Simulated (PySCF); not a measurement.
# SnH4 (SMILES [SnH4]): SCS-MP2/def2-SVPD (core potential)

Aim: the vertical singlet–triplet gap of SnH4 at SCS-MP2/def2-SVPD (core potential), from 2 runs. Input form: a Python script.

The results are computed with PySCF 2.14.0.

6 further runs of the same task are left out: 6 set aside as unsound or not needed.

## 1. Starting point

SnH4: 5 atoms, total charge 0, spin state singlet. As SMILES, `[SnH4]`. Geometry: relaxed at PBE0-D4/def2-TZVP.

Bond lengths: Sn1–H2 1.704 Å, Sn1–H3 1.704 Å, Sn1–H4 1.704 Å, Sn1–H5 1.704 Å. Angles: H2–Sn1–H3 109.5°, H2–Sn1–H4 109.5°, H2–Sn1–H5 109.5°, H3–Sn1–H4 109.5°, H3–Sn1–H5 109.5°, H4–Sn1–H5 109.5°.

## 2. The energy at SCS-MP2/def2-SVPD (core potential)

input.py reads:

```python
from pyscf import gto, mp

system = gto.Mole()
system.atom = '''
Sn       0.000030       0.000010       0.000040
H        0.823920      -0.853480       1.222940
H       -1.563610       0.403420       0.543140
H       -0.116810      -0.974610      -1.392490
H        0.856470       1.424640      -0.373640
'''
system.max_memory = 1860
system.verbose = 4
system.ecp = {'Sn': 'def2-svp'}
system.basis = 'def2-svpd'
system.build()

mf = system.RHF()
mf.conv_tol = 1e-10
mf.kernel()
if not mf.converged:
    mf = mf.newton().run(mf.mo_coeff, mf.mo_occ)

pt = mp.MP2(mf, frozen=4).run()
e_final = mf.e_tot + 1.2 * pt.e_corr_os + pt.e_corr_ss / 3
print('E(%s) = %.9f' % ('SCS-MP2', e_final))
```

On the command line:

```
$ OMP_NUM_THREADS=1 python input.py
```

Standard output:

```text
PySCF version 2.14.0

[INPUT] num. atoms = 5
[INPUT] num. electrons = 26
[INPUT] charge = 0
[INPUT] spin (= nelec alpha-beta = 2S) = 0
[INPUT] symmetry False subgroup None
[INPUT] Mole.unit = angstrom
[INPUT] Symbol           X                Y                Z      unit          X                Y                Z       unit  Magmom
[INPUT]  1 Sn     0.000030000000   0.000010000000   0.000040000000 AA    0.000056691784   0.000018897261   0.000075589045 Bohr   0.0
[INPUT]  2 H      0.823920000000  -0.853480000000   1.222940000000 AA    1.556983148552  -1.612843452794   2.311021666776 Bohr   0.0
[INPUT]  3 H     -1.563610000000   0.403420000000   0.543140000000 AA   -2.954794665631   0.762353313172   1.026385847296 Bohr   0.0
[INPUT]  4 H     -0.116810000000  -0.974610000000  -1.392490000000 AA   -0.220738908610  -1.841745978262  -2.631424731196 Bohr   0.0
[INPUT]  5 H      0.856470000000   1.424640000000  -0.373640000000 AA    1.618493733906   2.692179426100  -0.706077269182 Bohr   0.0

nuclear repulsion = 28.4739699786262
number of shells = 28
number of NR pGTOs = 107
number of NR cGTOs = 64
basis = def2-svpd
ecp = {'Sn': 'def2-svp'}

******** <class 'pyscf.scf.hf.RHF'> ********
method = RHF
initial guess = minao
damping factor = 0
level_shift factor = 0
DIIS = <class 'pyscf.scf.diis.CDIIS'>
diis_start_cycle = 1
diis_space = 8
diis_damp = 0
SCF conv_tol = 1e-10
SCF conv_tol_grad = None
SCF max_cycles = 50
direct_scf = True
direct_scf_tol = 1e-13
Set gradient conv threshold to 1e-05
Initial guess from minao.
init E= -191.479123539656
  HOMO = -0.910794690436534  LUMO = -0.402072049712162  gap/eV = 13.84305
cycle= 1 E= -214.992857214473  delta_E= -23.5  |g|= 1.67  |ddm|= 6.29
  HOMO = -0.311671529689568  LUMO = 0.0781918990110162  gap/eV = 10.60872
cycle= 2 E= -215.558819501335  delta_E= -0.566  |g|= 0.72  |ddm|= 3.77
  HOMO = -0.431196525474162  LUMO = 0.0636591938269415  gap/eV = 13.46571
cycle= 3 E= -215.632473966793  delta_E= -0.0737  |g|= 0.039  |ddm|= 0.627
  HOMO = -0.446174603275639  LUMO = 0.0630115230978241  gap/eV = 13.85566
cycle= 4 E= -215.633282064276  delta_E= -0.000808  |g|= 0.0108  |ddm|=  0.1
  HOMO = -0.446776372161648  LUMO = 0.0631316760007019  gap/eV = 13.87530
cycle= 5 E= -215.633361069461  delta_E= -7.9e-05  |g|= 0.000814  |ddm|= 0.0402
  HOMO = -0.446751367990953  LUMO = 0.0631554077423857  gap/eV = 13.87527
cycle= 6 E= -215.633361771939  delta_E= -7.02e-07  |g|= 8.74e-05  |ddm|= 0.00322
  HOMO = -0.446744457569789  LUMO = 0.0631518378037965  gap/eV = 13.87498
cycle= 7 E= -215.633361779278  delta_E= -7.34e-09  |g|= 1.1e-05  |ddm|= 0.000337
  HOMO = -0.446746511271363  LUMO = 0.0631510190686955  gap/eV = 13.87502
cycle= 8 E= -215.633361779368  delta_E= -9.05e-11  |g|= 7.99e-07  |ddm|= 4.76e-05
  HOMO = -0.44674648606698  LUMO = 0.063150948189219  gap/eV = 13.87502
Extra cycle  E= -215.633361779368  delta_E= -1.14e-13  |g|= 1.66e-07  |ddm|= 1.94e-06
converged SCF energy = -215.633361779368

******** <class 'pyscf.mp.mp2.RMP2'> ********
nocc = 9, nmo = 60
frozen orbitals 4
E(RMP2) = -215.773135348515  E_corr = -0.13977356914656
E(SCS-RMP2) = -215.781217136951  E_corr = -0.147855357583174
E_corr(same-spin) = -0.0229302985300357
E_corr(oppo-spin) = -0.116843270616524
E(SCS-MP2) = -215.781217137
```

Run time: 0.92 s. Hardware: 1 thread of Arm Neoverse V2, shared host; peak memory 0.14 GiB.

## 3. The triplet, same level

job.py reads:

```python
from pyscf import gto, scf, mp

system = gto.M(
    atom=[
    ('Sn', (0.000030, 0.000010, 0.000040)),
    ('H', (0.823920, -0.853480, 1.222940)),
    ('H', (-1.563610, 0.403420, 0.543140)),
    ('H', (-0.116810, -0.974610, -1.392490)),
    ('H', (0.856470, 1.424640, -0.373640)),
],
    spin=2,
    basis='def2-svpd',
    ecp={'Sn': 'def2-svp'},
    verbose=3,
    max_memory=1860,
)

myscf = scf.UHF(system)
myscf.conv_tol = 1e-10
myscf.kernel()
if not myscf.converged:
    myscf = myscf.newton().run(myscf.mo_coeff, myscf.mo_occ)

pt = mp.MP2(myscf, frozen=4).run()
e_final = myscf.e_tot + 1.2 * pt.e_corr_os + pt.e_corr_ss / 3
print('E = %.10f Eh' % e_final)
```

On the command line:

```
$ OMP_NUM_THREADS=1 python job.py
```

Standard output:

```text
WARN: HOMO -0.402072049712162 >= LUMO -0.910794690436534

WARN: HOMO -0.0115668019851114 >= LUMO -0.0645293919043848

WARN: HOMO -0.107798826750267 >= LUMO -0.181964273144785

WARN: HOMO -0.121853879521478 >= LUMO -0.191049662210877

WARN: HOMO -0.121953688041674 >= LUMO -0.189137433370326

WARN: HOMO -0.121975906686559 >= LUMO -0.186563922214646

WARN: HOMO -0.122615085058121 >= LUMO -0.185468939663978

WARN: HOMO -0.121757937338097 >= LUMO -0.186609401713069

WARN: HOMO -0.120560470438925 >= LUMO -0.190659684328865

WARN: HOMO -0.120802946585495 >= LUMO -0.190017798150051

WARN: HOMO -0.120761963896785 >= LUMO -0.189957054904786

WARN: HOMO -0.12076024725266 >= LUMO -0.189946162521029

WARN: HOMO -0.120765822149333 >= LUMO -0.189964714278578

WARN: HOMO -0.12073910394979 >= LUMO -0.190033811507614

WARN: HOMO -0.120774815481197 >= LUMO -0.189955325521263

WARN: HOMO -0.120762449925194 >= LUMO -0.189997933327863

WARN: HOMO -0.120760800214304 >= LUMO -0.190016605847339

WARN: HOMO -0.120759127104006 >= LUMO -0.190019048556591

WARN: HOMO -0.120757756059792 >= LUMO -0.190019754143061

WARN: HOMO -0.120757139619461 >= LUMO -0.190020325081741

WARN: HOMO -0.120756126941623 >= LUMO -0.190018349095629

WARN: HOMO -0.120756731144267 >= LUMO -0.190017938365636

WARN: HOMO -0.120756770948967 >= LUMO -0.190017899787604

WARN: HOMO -0.120757052128581 >= LUMO -0.190017781682027

WARN: HOMO -0.120757004540455 >= LUMO -0.190017851486582

WARN: HOMO -0.120757058284886 >= LUMO -0.190017931566289

WARN: HOMO -0.120757106933868 >= LUMO -0.190017968163672

WARN: HOMO -0.120757195928653 >= LUMO -0.190017506980474

WARN: HOMO -0.120756750846745 >= LUMO -0.19001904723385

WARN: HOMO -0.120755976545841 >= LUMO -0.190024025588273

WARN: HOMO -0.120767915311245 >= LUMO -0.190038566837248

WARN: HOMO -0.120747963276983 >= LUMO -0.190032320867108

WARN: HOMO -0.120745879784964 >= LUMO -0.190031526597762

WARN: HOMO -0.120750506119289 >= LUMO -0.190030638479064

WARN: HOMO -0.120748037335615 >= LUMO -0.190025460703868

WARN: HOMO -0.12075441646421 >= LUMO -0.190026536903647

WARN: HOMO -0.120749141550037 >= LUMO -0.190027367739047

WARN: HOMO -0.120753108462337 >= LUMO -0.190028906747935

WARN: HOMO -0.120752159729783 >= LUMO -0.190028556102856

WARN: HOMO -0.120752510788567 >= LUMO -0.190028812212224

WARN: HOMO -0.120752177611224 >= LUMO -0.190028911049793

converged SCF energy = -215.326776604925  <S^2> = 2.0915229  2S+1 = 3.0604071
E(UMP2) = -215.4756837255  E_corr = -0.148907120574832
E(SCS-UMP2) = -215.479104274049  E_corr = -0.152327669124733
E = -215.4791042740 Eh
```

It took 1.8 s on 1 thread of Arm Neoverse V2, shared host; peak memory 0.14 GiB.

## 4. Outcome

Level: SCS-MP2/def2-SVPD (core potential), 4 core orbitals frozen.

| quantity | value |
| --- | --- |
| singlet: total energy | -215.78122 Eh |
| singlet: dipole moment (Hartree–Fock density) | 0.00 D |
| singlet: HOMO energy (Hartree–Fock orbitals) | -12.16 eV |
| singlet: LUMO energy (Hartree–Fock orbitals) | 1.72 eV |
| singlet: HOMO–LUMO gap (Hartree–Fock orbitals) | 13.88 eV |
| singlet: correlation energy (4 core orbitals frozen) | -147.9 mEh |
| triplet: total energy | -215.47910 Eh |
| triplet: dipole moment (Hartree–Fock density) | 0.00 D |
| triplet: HOMO energy (Hartree–Fock orbitals) (highest over α and β) | -3.29 eV |
| triplet: correlation energy (4 core orbitals frozen) | -152.3 mEh |
| triplet: ⟨S²⟩ of the reference determinant | 2.092 |
| vertical energy of the triplet above the singlet | 8.221 eV |

**Reading.** At this shape the triplet lies 8.22 eV (190 kcal/mol) above the singlet.
